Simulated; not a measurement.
Crystal: CdO2.

```
CELL_PARAMETERS angstrom
3.47623 0.00000 0.00000
-1.73811 3.01050 0.00000
0.00000 0.00000 4.14808
ATOMIC_POSITIONS crystal
Cd 0.00000 0.00000 0.00000
O 0.33333 0.66667 0.24422
O 0.66667 0.33333 0.75578
```

The cell comes from a database or a generator and needn't be the stable form of this composition.

| Quantity | Value |
| --- | --- |
| Program | unnamed code |
| Task | single point |
| Functional | PBEsol |
| Potentials or basis | built-in PAW |
| Cutoff | 420 eV (not typed: the program's choice for these potentials) |
| k mesh | 9 × 9 × 7 |
| Occupations | fermi-dirac, width 0.05 eV |
| Spin | no spin polarisation |

On this cell: pressure -10.6 GPa; largest force 0.316 eV/Å; band gap on the k mesh none (metal or under the smearing width).

The same run follows on a disturbed copy (atoms moved at random, drawn with an rms of 0.05 Å):

```
Cd O
1.0
     3.47623    0.00000    0.00000
    -1.73811    3.01050    0.00000
     0.00000    0.00000    4.14808
Cd O
1 2
Cartesian
  -0.0273 0.0142 -0.0313
  0.0303 2.0029 1.0076
  1.7709 1.0285 3.0783
```

Problem. What does the disturbed cell give?

Solution. The energy (extrapolated to zero smearing) moves by +10.6 meV/atom; pressure -11.3 GPa; largest force 0.482 eV/Å; band gap on the k mesh none (metal or under the smearing width).

Forces on the atoms (eV/Å):
```
Cd   0.481 -0.034  0.002
O   -0.239  0.001 -0.395
O   -0.243  0.033  0.393
```

Stress tensor (GPa, compression positive):
```
-11.60   0.01   0.02
  0.01 -11.96  -0.02
  0.02  -0.02 -10.31
```

Caveats: the PAW data sets come from PBE, with cores solved anew for the run's functional, which leaves a small shift of forces and pressure.

Time and hardware: of two timed runs behind this (PBEsol single point; inputs of 3 atoms), the shorter took 2.8 s of wall time and the longer 15 s, on one thread of Intel Xeon at 2.3 GHz. Launch command: `dft run input.yaml --threads 1 --pin off --max-ram 3584MiB --backend cpu --events-out ev --progress --plain --runs-dir out`. The hosts were shared, so the times are rough. The program was a development build.
